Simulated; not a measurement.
# NaTa2: one candidate structure

Aim: relax NaTa2 from this start, ThCu2 type (P6/mmm, No. 191), and see where it ends.

Computed with an electronic-structure code (DFT PBE, scalar-relativistic, plane waves, PAW, unless a step's input says otherwise).

### Step 1. Starting point

The structure is hexagonal, space group P6/mmm (No. 191). The conventional cell has a = 4.250 Å, b = 4.250 Å, c = 3.355 Å, α = 90.00°, β = 90.00°, γ = 120.00°. Na (site symmetry 6/mmm) has 12 Ta at 2.97 Å and 2 Na at 3.36 Å as nearest neighbours. Ta (site symmetry -6m2) has 3 Ta at 2.45 Å as nearest neighbours.

Structure file:

```
Na Ta
1.0
     4.24988    0.00000    0.00000
    -2.12494    3.68051    0.00000
     0.00000    0.00000    3.35517
Na Ta
1 2
Cartesian
  0.0000 0.0000 0.0000
  0.0000 2.4537 1.6776
  2.1249 1.2268 1.6776
```

### Step 2. Quick check of gap, pressure and forces

File input.yaml:

```yaml
crystal:
  lattice:
    - [4.2498849822, 0.0, 0.0]
    - [-2.1249424911, 3.6805083578, 0.0]
    - [0.0, 0.0, 3.3551726917]
  atoms:
    - { symbol: Na, position: [0.0, 0.0, 0.0] }
    - { symbol: Ta, position: [0.3333333333, 0.6666666667, 0.5] }
    - { symbol: Ta, position: [0.6666666667, 0.3333333333, 0.5] }
basis:
  ecutwfc: 420
kpoints:
  mp_grid: { grid: [6, 6, 6] }
hamiltonian:
  xc: pbe
scf:
  occupations: { method: gaussian, width: 0.1 }
  lower_state_search: "off"
output:
  forces: true
  stress: true
  eigenvalues: true
```

Launch:

```
$ dft run input.yaml --threads 1 --pin off --max-ram 2560MiB --backend cpu --events-out ev --progress --plain --runs-dir out
```

The log of the run, shortened:

```text
[...]
SCF converged after 7 iterations
Free energy (F): -21345.953183 eV
[...]
E sigma→0 (E₀):  -21345.942892 eV
Entropy (-TS):   -0.020581 eV (-6.860 meV/atom)
Fermi energy:    14.082576 eV
[...]
--- Forces (eV/Å), atoms counted from 1 ---
  atom   1  Na     0.00000000    -0.00000000     0.00000000
  atom   2  Ta     0.00000000     0.00000000     0.00000000
  atom   3  Ta     0.00000000    -0.00000000     0.00000000
[...]
--- Stress (GPa, compression-positive) ---
       40.187594      -0.000000       0.000000
       -0.000000      40.187594       0.000000
        0.000000       0.000000      -7.052701
  P = ⅓ Tr σ = 24.4408 GPa (244.408 kbar)
--- Band table (eV; the first three rows and the last of 28) ---
  k-point 0: bands = ["-52.6604", "-52.2127", "-36.3832", "-20.0861", "-20.0861", "-19.2413", "-18.7108", "-18.2383", "-18.2383", "-8.3400", "-8.3356", "-8.3356", "7.9284", "12.1110", "14.2906", "14.2906", "15.1056", "15.1056", "15.5382", "15.7930", "15.7930", "18.8622"]
[...]
```

Wall time 1.6 s (1 thread of Arm Neoverse V2, shared host); peak memory 0.31 GiB.

Read-out: pressure 24.4 GPa, largest force 0.00 eV/Å, gap on this mesh none (metal). Stress or forces are large, so a loose relaxation on a coarse mesh comes first.

### Step 3. A loose first relaxation

Changes to input.yaml since step 2:

```diff
@@ -22 +22,6 @@
   eigenvalues: true
+relax:
+  adjacent_minimum: "off"
+  f_tol: 0.04
+  max_steps: 70
+  cell: { stress_tol: 0.4 }
```

Launch:

```
$ dft run input.yaml --threads 1 --pin off --max-ram 2560MiB --backend cpu --events-out ev --progress --plain --runs-dir out
```

The log of the run:

```text
Warning: RAYON_NUM_THREADS=1 ignored (pool sized by the plan → 1); use --threads N
Engine: dft, aarch64-unknown-linux-gnu
Pseudopotentials: kind: paw
Pseudopotential: Na, paw, valence charge 9, recommended cutoff 420 eV (normal), Na.paw
Pseudopotential: Ta, paw, valence charge 13, recommended cutoff 420 eV (normal), Ta.paw
Functional definition: PBE
  parameter kappa = 0.804
  parameter beta = 0.06672455060314922
  exchange = pbe_x(kappa = kappa, mu = beta*pi^2/3)
  correlation = pbe_c(beta = beta)
Crystal: 3 atoms, lattice volume = 52.481 Å³
Basis set: ecut = 420 eV, 1001 PW (Γ), exchange–correlation on 60×60×48 points (8 copies of the dense FFT grid, shifted against one another)
Bands: 22, of which v1, the nominal top of the filled ones, is band 18 counted from 1 (17 counted from 0)
Symmetry: 24 space group operations
Space group: P6/mmm (ITA 191), of the structure as read, at distance tolerance 3.7e-5 Å
k-points: 28 of 216
Non-local potential: Na, projectors of the file, l = 0: 3, l = 1: 2, l = 2: 1
Non-local potential: Ta, projectors of the file, l = 0: 3, l = 1: 2, l = 2: 2, l = 3: 1
PAW form: soft (Blöchl's): semilocal exchange-correlation on the pseudo side does not see the compensation charge
PAW one-centre angular grid: Na, 110 points (default); XC on 64 Gauss nodes
PAW one-centre angular grid: Ta, 590 points (default); XC on 64 Gauss nodes
Initial density: superposition of atomic densities (neutral atoms: chi_scale 0, normalization atom), corrected by the library's trained network
Initial wavefunctions: pseudopotential atomic-orbital guess
Functional: x = pbe(κ = 0.804, μ = 0.2195149727645171), c = pbe(β = 0.06672455060314922)
SCF iter   1: F=—  HF=-21345.957257 eV  |F-HF|=—  |Δ(HF+E_count)|=         —  Δρ=5.90e-3  dr2=2.01e-2  ethr=1.77e-3  ⟨swp⟩=5.1  Hψ=2732  notcnv=0
preconditioner: auto → Kerker (q_TF=auto, 2.550 Å⁻¹)  [metal: Δε(μ)=0.021 eV  Ē_g=4.248 eV  σ=0.100 eV  W_gap=0.12  n_scr=20 (ndim 8)  ℏωp=17.0 eV  f_vac=0.000  D(μ)=4.13/eV (n_scr^D=46)]
SCF iter   2: F=—  HF=-21345.954589 eV  |F-HF|=—  |Δ(HF+E_count)|=   2.67e-3  Δρ=3.71e-3  dr2=8.00e-3  ethr=5.74e-5  ⟨swp⟩=1.0  Hψ=840  notcnv=0
SCF iter   3: F=—  HF=-21345.953186 eV  |F-HF|=—  |Δ(HF+E_count)|=   1.40e-3  Δρ=4.52e-4  dr2=8.93e-5  ethr=2.29e-5  ⟨swp⟩=2.0  Hψ=739  notcnv=0
SCF iter   4: F=—  HF=-21345.953183 eV  |F-HF|=—  |Δ(HF+E_count)|=   2.39e-6  Δρ=1.34e-4  dr2=7.45e-6  ethr=2.55e-7  ⟨swp⟩=2.6  Hψ=1025  notcnv=0
SCF iter   5: F=—  HF=-21345.953183 eV  |F-HF|=—  |Δ(HF+E_count)|=   6.64e-8  Δρ=4.75e-5  dr2=1.32e-6  ethr=2.13e-8  ⟨swp⟩=2.0  Hψ=892  notcnv=0
SCF iter   6: F=—  HF=-21345.953183 eV  |F-HF|=—  |Δ(HF+E_count)|=   2.16e-7  Δρ=1.48e-5  dr2=1.45e-7  ethr=3.76e-9  ⟨swp⟩=2.0  Hψ=900  notcnv=0
SCF iter   7: F=-21345.953183 eV  HF=-21345.953183 eV  |F-HF|=9.90e-10  |Δ(HF+E_count)|=   6.02e-9  Δρ=2.70e-6  dr2=4.00e-9  ethr=2.86e-10  ⟨swp⟩=4.8  Hψ=1919  notcnv=0
SCF 1 converged in 7 iterations: F = -21345.953183 eV  dr2 = 4.00e-9
relax step   1: F+E_penalty+E_count = -21345.95318297 eV  Δ(F+E_penalty+E_count) = +0.000e0 eV  max|allowed force component| = 2.961e-16 eV/Å  Δτ_max = 0.0000 Å  P = +24.441 GPa  Ω = 52.481 Å³  (7 SCF iters, dr2 threshold 1.00e-7 eV, accepted)
Crystal: 3 atoms, lattice volume = 56.969 Å³
Basis set: ecut = 420 eV, 1133 PW (Γ), exchange–correlation on 60×60×48 points (8 copies of the dense FFT grid, shifted against one another)
Initial density: handed on by an earlier stage of this run
Initial wavefunctions: those handed on with the density
iter 1 solved again at ethr=2.31e-4 eV; its pass at ethr=3.10e-3 eV (dr2=8.10e-2 eV) is discarded
SCF iter   1: F=—  HF=-21346.976676 eV  |F-HF|=—  |Δ(HF+E_count)|=         —  Δρ=8.75e-3  dr2=8.07e-2  ethr=2.31e-4  ⟨swp⟩=1.0  Hψ=3768  notcnv=0
preconditioner: auto → Kerker (q_TF=auto, 2.516 Å⁻¹)  [metal: Δε(μ)=0.055 eV  Ē_g=3.872 eV  σ=0.100 eV  W_gap=0.30  n_scr=20 (ndim 8)  ℏωp=16.3 eV  f_vac=0.000  D(μ)=3.93/eV (n_scr^D=44)]
SCF iter   2: F=—  HF=-21346.962919 eV  |F-HF|=—  |Δ(HF+E_count)|=   1.38e-2  Δρ=5.26e-3  dr2=3.20e-2  ethr=2.30e-4  ⟨swp⟩=1.0  Hψ=616  notcnv=0
SCF iter   3: F=—  HF=-21346.952761 eV  |F-HF|=—  |Δ(HF+E_count)|=   1.02e-2  Δρ=1.08e-3  dr2=1.23e-3  ethr=9.14e-5  ⟨swp⟩=2.0  Hψ=755  notcnv=0
SCF iter   4: F=—  HF=-21346.952405 eV  |F-HF|=—  |Δ(HF+E_count)|=   3.56e-4  Δρ=3.71e-4  dr2=6.88e-5  ethr=3.50e-6  ⟨swp⟩=2.0  Hψ=779  notcnv=0
SCF iter   5: F=—  HF=-21346.952388 eV  |F-HF|=—  |Δ(HF+E_count)|=   1.69e-5  Δρ=1.18e-4  dr2=7.29e-6  ethr=1.97e-7  ⟨swp⟩=2.0  Hψ=916  notcnv=0
SCF iter   6: F=—  HF=-21346.952385 eV  |F-HF|=—  |Δ(HF+E_count)|=   3.31e-6  Δρ=3.39e-5  dr2=3.82e-7  ethr=2.08e-8  ⟨swp⟩=2.0  Hψ=991  notcnv=0
SCF iter   7: F=-21346.952385 eV  HF=-21346.952385 eV  |F-HF|=5.57e-9  |Δ(HF+E_count)|=   3.95e-9  Δρ=6.75e-6  dr2=1.99e-8  ethr=8.57e-10  ⟨swp⟩=4.9  Hψ=2208  notcnv=0
SCF 2 converged in 7 iterations: F = -21346.952385 eV  dr2 = 1.99e-8
relax step   2: F+E_penalty+E_count = -21346.95238504 eV  Δ(F+E_penalty+E_count) = -9.992e-1 eV  max|allowed force component| = 1.480e-16 eV/Å  Δτ_max = 0.0000 Å  P = +8.722 GPa  Ω = 56.969 Å³  energy of the carried Pulay correction = -1.179e-3 eV  (7 SCF iters, dr2 threshold 3.00e-7 eV, accepted)
Crystal: 3 atoms, lattice volume = 57.654 Å³
Basis set: ecut = 420 eV, 1121 PW (Γ), exchange–correlation on 60×60×48 points (8 copies of the dense FFT grid, shifted against one another)
iter 1 solved again at ethr=1.05e-4 eV; its pass at ethr=3.10e-3 eV (dr2=3.68e-2 eV) is discarded
SCF iter   1: F=—  HF=-21347.486075 eV  |F-HF|=—  |Δ(HF+E_count)|=         —  Δρ=7.22e-3  dr2=3.69e-2  ethr=1.05e-4  ⟨swp⟩=1.0  Hψ=3665  notcnv=0
preconditioner: auto → none  [metal: Δε(μ)=0.028 eV  Ē_g=3.802 eV  σ=0.100 eV  W_gap=0.16  n_scr=8 (ndim 8)  ℏωp=16.2 eV  f_vac=0.000  D(μ)=4.79/eV (n_scr^D=56)]
SCF iter   2: F=—  HF=-21347.475163 eV  |F-HF|=—  |Δ(HF+E_count)|=   1.09e-2  Δρ=2.24e-3  dr2=1.19e-3  ethr=1.05e-4  ⟨swp⟩=2.0  Hψ=729  notcnv=0
SCF iter   3: F=—  HF=-21347.475144 eV  |F-HF|=—  |Δ(HF+E_count)|=   1.92e-5  Δρ=8.87e-4  dr2=1.32e-4  ethr=3.39e-6  ⟨swp⟩=2.1  Hψ=738  notcnv=0
SCF iter   4: F=—  HF=-21347.475144 eV  |F-HF|=—  |Δ(HF+E_count)|=   3.70e-7  Δρ=1.02e-4  dr2=2.11e-6  ethr=3.76e-7  ⟨swp⟩=2.0  Hψ=914  notcnv=0
iter 5 did not close the SCF: its close was put off for the readings that it lacked (scf_convergence_deferred on its scf_iter line)
SCF iter   5: F=-21347.475145 eV  HF=-21347.475145 eV  |F-HF|=1.55e-9  |Δ(HF+E_count)|=   1.24e-6  Δρ=1.47e-5  dr2=7.19e-8  ethr=6.02e-9  ⟨swp⟩=2.1  Hψ=794  notcnv=0
SCF iter   6: F=-21347.475145 eV  HF=-21347.475145 eV  |F-HF|=9.06e-10  |Δ(HF+E_count)|=   1.77e-8  Δρ=2.96e-6  dr2=3.29e-9  ethr=2.05e-10  ⟨swp⟩=2.1  Hψ=2122  notcnv=0
SCF 3 converged in 6 iterations: F = -21347.475145 eV  dr2 = 3.29e-9
relax step   3: F+E_penalty+E_count = -21347.47514498 eV  Δ(F+E_penalty+E_count) = -5.228e-1 eV  max|allowed force component| = 4.009e-16 eV/Å  Δτ_max = 0.0000 Å  P = +4.461 GPa  Ω = 57.654 Å³  energy of the carried Pulay correction = -1.379e-3 eV  (6 SCF iters, dr2 threshold 3.00e-7 eV, accepted)
[... from here on, the SCF cycles and remarks between the steps are left out ...]
relax step   4: F+E_penalty+E_count = -21347.74212322 eV  Δ(F+E_penalty+E_count) = -2.670e-1 eV  max|allowed force component| = 1.049e-16 eV/Å  Δτ_max = 0.0000 Å  P = +2.869 GPa  Ω = 57.672 Å³  energy of the carried Pulay correction = -1.412e-3 eV  (6 SCF iters, dr2 threshold 3.00e-7 eV, accepted)
relax step   5: F+E_penalty+E_count = -21347.85016899 eV  Δ(F+E_penalty+E_count) = -1.080e-1 eV  max|allowed force component| = 1.234e-16 eV/Å  Δτ_max = 0.0000 Å  P = -2.848 GPa  Ω = 60.918 Å³  energy of the carried Pulay correction = -2.206e-3 eV  (6 SCF iters, dr2 threshold 3.00e-7 eV, accepted)
relax step   6: F+E_penalty+E_count = -21347.91835834 eV  Δ(F+E_penalty+E_count) = -6.819e-2 eV  max|allowed force component| = 2.344e-16 eV/Å  Δτ_max = 0.0000 Å  P = -0.035 GPa  Ω = 59.580 Å³  energy of the carried Pulay correction = -1.920e-3 eV  (6 SCF iters, dr2 threshold 3.00e-7 eV, accepted)
relax step   7: F+E_penalty+E_count = -21347.91911019 eV  Δ(F+E_penalty+E_count) = -7.519e-4 eV  max|allowed force component| = 1.604e-16 eV/Å  Δτ_max = 0.0000 Å  P = -0.308 GPa  Ω = 59.554 Å³  energy of the carried Pulay correction = -1.909e-3 eV  (6 SCF iters, dr2 threshold 3.00e-7 eV, accepted)
relax step   8: F+E_penalty+E_count = -21347.91947955 eV  Δ(F+E_penalty+E_count) = -3.694e-4 eV  max|allowed force component| = 1.604e-16 eV/Å  Δτ_max = 0.0000 Å  P = +0.270 GPa  Ω = 59.271 Å³  energy of the carried Pulay correction = -1.844e-3 eV  (6 SCF iters, dr2 threshold 3.00e-7 eV, accepted)
relax step   9: F+E_penalty+E_count = -21347.93590558 eV  Δ(F+E_penalty+E_count) = -1.643e-2 eV  max|allowed force component| = 2.344e-16 eV/Å  Δτ_max = 0.0000 Å  P = +0.613 GPa  Ω = 59.271 Å³  stress off target by 7.64e-1 GPa  SCF on the basis re-selected at this cell (its energy is not comparable with the rows above)  (6 SCF iters)
relax step  10: F+E_penalty+E_count = -21347.93705625 eV  Δ(F+E_penalty+E_count) = -1.151e-3 eV  max|allowed force component| = 1.850e-16 eV/Å  Δτ_max = 0.0000 Å  P = -0.029 GPa  Ω = 59.764 Å³  energy of the carried Pulay correction = -1.068e-4 eV  (6 SCF iters, dr2 threshold 3.00e-7 eV, accepted)
iter 1 solved again at ethr=3.28e-8 eV; its pass at ethr=3.10e-3 eV (dr2=1.15e-5 eV) is discarded
SCF iter   1: F=—  HF=-21347.937176 eV  |F-HF|=—  |Δ(HF+E_count)|=         —  Δρ=6.22e-5  dr2=6.16e-8  ethr=3.28e-8  ⟨swp⟩=3.1  Hψ=4164  notcnv=0
preconditioner: auto → none  [metal: Δε(μ)=0.010 eV  Ē_g=3.748 eV  σ=0.100 eV  W_gap=0.06  n_scr=8 (ndim 8)  ℏωp=15.9 eV  f_vac=0.000  D(μ)=5.43/eV (n_scr^D=68)]
SCF iter   2: F=—  HF=-21347.937175 eV  |F-HF|=—  |Δ(HF+E_count)|=   6.90e-7  Δρ=3.10e-5  dr2=1.46e-8  ethr=1.76e-10  ⟨swp⟩=2.0  Hψ=1096  notcnv=0
iter 3 did not close the SCF: its close was put off for the readings that it lacked (scf_convergence_deferred on its scf_iter line)
SCF iter   3: F=-21347.937178 eV  HF=-21347.937178 eV  |F-HF|=4.68e-9  |Δ(HF+E_count)|=   3.03e-6  Δρ=1.31e-6  dr2=1.28e-10  ethr=4.18e-11  ⟨swp⟩=2.0  Hψ=821  notcnv=0
iter 4 did not close the SCF: its close was put off for the readings that it lacked (scf_convergence_deferred on its scf_iter line)
SCF iter   4: F=-21347.937178 eV  HF=-21347.937178 eV  |F-HF|=7.28e-12  |Δ(HF+E_count)|=   4.71e-9  Δρ=2.05e-7  dr2=1.57e-11  ethr=1.00e-12  ⟨swp⟩=2.3  Hψ=817  notcnv=0
iter 5 did not close the SCF: its close was put off for the readings that it lacked (scf_convergence_deferred on its scf_iter line)
SCF iter   5: F=-21347.937178 eV  HF=-21347.937178 eV  |F-HF|=3.64e-12  |Δ(HF+E_count)|=  1.82e-11  Δρ=6.46e-8  dr2=1.95e-12  ethr=1.00e-12  ⟨swp⟩=1.0  Hψ=616  notcnv=0
iter 6 did not close the SCF: its close was put off for the readings that it lacked (scf_convergence_deferred on its scf_iter line)
SCF iter   6: F=-21347.937178 eV  HF=-21347.937178 eV  |F-HF|=3.64e-12  |Δ(HF+E_count)|=  3.64e-12  Δρ=1.77e-8  dr2=9.35e-14  ethr=1.00e-12  ⟨swp⟩=1.0  Hψ=616  notcnv=0
SCF iter   7: F=-21347.937178 eV  HF=-21347.937178 eV  |F-HF|=1.09e-11  |Δ(HF+E_count)|=    0.00e0  Δρ=3.79e-9  dr2=4.76e-15  ethr=1.00e-12  ⟨swp⟩=1.0  Hψ=1345  notcnv=0
SCF 11 converged in 7 iterations: F = -21347.937178 eV  dr2 = 4.76e-15
relax step  11: F+E_penalty+E_count = -21347.93717809 eV  Δ(F+E_penalty+E_count) = -1.218e-4 eV  max|allowed force component| = 1.480e-16 eV/Å  Δτ_max = 0.0000 Å  P = -0.029 GPa  Ω = 59.764 Å³  stress off target by 5.14e-2 GPa  SCF on the basis re-selected at this cell (its energy is not comparable with the rows above)  (7 SCF iters)
basis re-selected at this cell: Δ(F+E_penalty+E_count) = -1.218e-4 eV, ΔP = -0.000 GPa vs the last step (what re-selecting the basis moved, of the pressure what is left beyond the Pulay correction that the steps carried, after the strain that the cell walked since its last selection, with what the two solves' SCF thresholds leave and, on support functions, any second-order correction that the steps lacked; it is no measure of the basis error at this ecutwfc). This SCF's stress stands 5.14e-2 GPa from its target on what of the cell is left free (relax.cell.stress_tol is 4.00e-1 GPa) and its largest allowed force component is 1.48e-16 eV/Å (relax.f_tol is 4.00e-2 eV/Å): within both
SCF converged after 7 iterations
Free energy (F): -21347.937178 eV
Harris-Foulkes:  -21347.937178 eV  (|F-HF|=1.09e-11)
Internal energy: -21347.910024 eV  (E = F + TS)
E sigma→0 (E₀):  -21347.923601 eV
Entropy (-TS):   -0.027154 eV (-9.051 meV/atom)
Fermi energy:    12.503902 eV
--- Per-component energies (eV) ---
  E_band       = -497.638159
  E_kinetic    = 848.896540
  E_local      = -2541.106893  (includes V_loc(G=0)·N_el)
  E_nonlocal   = 146.568262
  E_hartree    = 883.313540
  E_xc         = -473.236978
  E_vxc        = -454.711370  (∫ρ·V_xc dr)
  E_paw        = -17055.538901  (= ΣΔE_a)
  E_vpaw       = -263.912065  (= ΣTr[D̂ρ^β])
  E_aug_tail   = 0.000285  (compensation charges beyond the density's cutoff)
  E_ewald      = -3156.805879
  E_smearing   = -0.027154  (= −TS)
  E_closure    = -0.000000  (closes the sum)
  Σ components = -21347.937178   (vs F -21347.937178, Δ=0.00e0)
--- Forces (eV/Å), atoms counted from 1 ---
  atom   1  Na     0.00000000    -0.00000000    -0.00000000
  atom   2  Ta     0.00000000     0.00000000    -0.00000000
  atom   3  Ta     0.00000000    -0.00000000     0.00000000
  max |Σ_I F_I| component: 4.63e-17 eV/Å
--- Stress (GPa, compression-positive) ---
       -0.017811       0.000000      -0.000000
       -0.000000      -0.017811      -0.000000
       -0.000000      -0.000000      -0.051422
  P = ⅓ Tr σ = -0.0290 GPa (-0.290 kbar)
--- Band table (eV; the first three rows and the last of 28) ---
  k-point 0: bands = ["-54.9033", "-54.8369", "-38.6113", "-21.6355", "-21.6355", "-21.1520", "-21.1520", "-20.9053", "-20.8158", "-10.5374", "-10.5374", "-10.4506", "6.0180", "10.3745", "10.5097", "11.6446", "11.6446", "12.3220", "12.3220", "16.0439", "16.0439", "17.4790"]
  k-point 1: bands = ["-54.8833", "-54.8174", "-38.6035", "-21.6016", "-21.6016", "-21.1992", "-21.1239", "-21.1239", "-21.0948", "-10.5325", "-10.5264", "-10.5264", "6.8071", "11.2771", "11.8880", "11.8880", "12.0583", "12.0645", "12.0645", "14.3997", "14.3997", "16.2849"]
  k-point 2: bands = ["-54.8431", "-54.7781", "-38.5878", "-21.7538", "-21.6234", "-21.5328", "-21.5328", "-21.0673", "-21.0673", "-10.6934", "-10.5043", "-10.5043", "8.5775", "10.9355", "10.9355", "12.4733", "12.4733", "12.9329", "13.9232", "13.9232", "14.3882", "14.3882"]
  k-point 27: bands = ["-54.7908", "-54.7908", "-38.5799", "-21.9461", "-21.9461", "-21.5529", "-21.2707", "-21.2707", "-20.9809", "-10.7700", "-10.4932", "-10.4932", "9.5159", "10.9387", "10.9387", "11.7783", "12.1364", "12.1364", "14.2305", "15.3374", "15.3374", "16.0920"]
--- Relaxed structure (9 steps of the walk, 9 accepted, 2 SCFs on fresh bases) ---
  F+E_penalty+E_count = -21347.93717809 eV   max|allowed force component| = 1.480e-16 eV/Å   (the final SCF, on the basis selected at the relaxed cell)
  cell:  # Å, volume = 59.7638 Å³
    - [5.0053470255931165, 2.9604415691898383e-34, 0.0]
    - [-2.5026735127965583, 4.334757678920518, 0.0]
    - [0.0, 0.0, 2.754479118789041]
  atoms:
    - { symbol: Na, position: [1.5886302694897867e-34, -1.2082639970784484e-35, 0.0] }
    - { symbol: Ta, position: [0.33333333333333326, 0.6666666666666665, 0.5] }
    - { symbol: Ta, position: [0.6666666666666665, 0.33333333333333326, 0.5] }
```

It took 23 s on 1 thread of Arm Neoverse V2, shared host; peak memory 0.33 GiB.

The steps of the relaxation:

```
step  energy from step 1 (eV/cell)  largest force component (eV/Å)  pressure (GPa)  volume (Å³)
   1                        0.0000                          0.0000           24.44        52.48
   2                       -0.9992                          0.0000            8.72        56.97
   3                       -1.5220                          0.0000            4.46        57.65
   4                       -1.7889                          0.0000            2.87        57.67
   5                       -1.8970                          0.0000           -2.85        60.92
   6                       -1.9652                          0.0000           -0.03        59.58
   7                       -1.9659                          0.0000           -0.31        59.55
   8                       -1.9663                          0.0000            0.27        59.27
   9                       -1.9827                          0.0000            0.61        59.27
  10                       -1.9839                          0.0000           -0.03        59.76
  11                       -1.9840                          0.0000           -0.03        59.76
```

Step 1 is the start. Steps 9, 11 each repeat the geometry before them on a plane-wave basis chosen anew, so the energy can jump there without any move.

|  | before | after | change |
| --- | --- | --- | --- |
| a (Å) | 4.250 | 5.005 | +17.8 % |
| b (Å) | 4.250 | 5.005 | +17.8 % |
| c (Å) | 3.355 | 2.754 | -17.9 % |
| volume (Å³/atom) | 17.49 | 19.92 | +13.9 % |
| shortest distance (Å) | 2.454 | 2.754 | +12.3 % |
| space group (0.01 Å) | P6/mmm | P6/mmm | same |

The run keeps the 24 symmetry operations of the start, so it could not have lowered the symmetry.

(Continued in part 2 of 2.)
